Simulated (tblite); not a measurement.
# K(OPtBu2BH3) (7), anion (C8H21BOP−): geometry, infrared bands, NMR shifts, spin-spin couplings and electronic excitations

Programs: tblite 0.8.0 and PySCF 2.14.0, with density-fitted response routines of our own. Each step states its level of theory. These are calculated values for one molecule in the gas phase, unless marked as measured. Atoms count from 0, in the outputs and in this text.

## 1. Starting geometry

32 atoms, charge -1, multiplicity 1; geometry from: force field or distance geometry start.

Bonds of the start (Å): B0–P1 1.90, P1–O2 1.54, P1–C3 1.76, C3–C4 1.53, C3–C5 1.48, C3–C6 1.54, P1–C7 1.78, C7–C8 1.53, C7–C9 1.53, C7–C10 1.50, B0–H11 1.20, B0–H12 1.19, B0–H13 1.17, C4–H14 1.10, C4–H15 1.11, C4–H16 1.12, C5–H17 1.10, C5–H18 1.12, C5–H19 1.11, C6–H20 1.09, C6–H21 1.11, C6–H22 1.12, C8–H23 1.10, C8–H24 1.12, C8–H25 1.10, C9–H26 1.09, C9–H27 1.12, C9–H28 1.12, C10–H29 1.11, C10–H30 1.10 and more.

## 2. Relaxing the molecule with GFN2-xTB

The job: settings as JSON, then the geometry in Å.

```
{"job": {"kind": "relax", "xc": "GFN2-xTB", "basis": "xTB"}, "charge": -1, "multiplicity": 1}
B      0.016900     2.328900    -0.311100
P      0.054000     0.577100     0.429100
O      0.147100     0.813000     1.952800
C     -1.510600    -0.167400     0.102800
C     -2.562800     0.940500     0.131600
C     -1.693300    -0.897500    -1.175600
C     -1.889800    -1.118200     1.250700
C      1.527800    -0.334600     0.008000
C      2.425400     0.628000    -0.772900
C      2.324300    -0.631000     1.278100
C      1.337600    -1.557200    -0.831300
H     -0.983600     2.849200     0.106500
H      0.904800     2.946300     0.196200
H      0.041600     2.316600    -1.483900
H     -2.422100     1.484100     1.074500
H     -3.592200     0.534900     0.025500
H     -2.393300     1.639500    -0.720800
H     -1.315900    -0.374600    -2.070900
H     -2.806300    -0.945800    -1.329800
H     -1.375000    -1.956800    -1.099200
H     -2.192700    -2.095300     0.860700
H     -1.008200    -1.267100     1.911500
H     -2.709500    -0.637600     1.836600
H      2.808700     0.176600    -1.703800
H      3.317800     0.914700    -0.163900
H      1.863400     1.560800    -0.957900
H      1.849800    -1.408500     1.883800
H      2.411400     0.327700     1.842100
H      3.359400    -0.902800     0.947800
H      0.844200    -2.409300    -0.311600
H      0.849900    -1.382900    -1.802900
H      2.356200    -1.919400    -1.088000
```

Command:

```sh
$ OMP_NUM_THREADS=1 python probes_run.py task.json out
```

This one command runs all jobs of the session in turn.

Q: Estimate the wall time and peak memory of this first job on 1 thread of Arm Neoverse V1, shared host.

About 2.4 s, with a peak of 0.18 GiB.
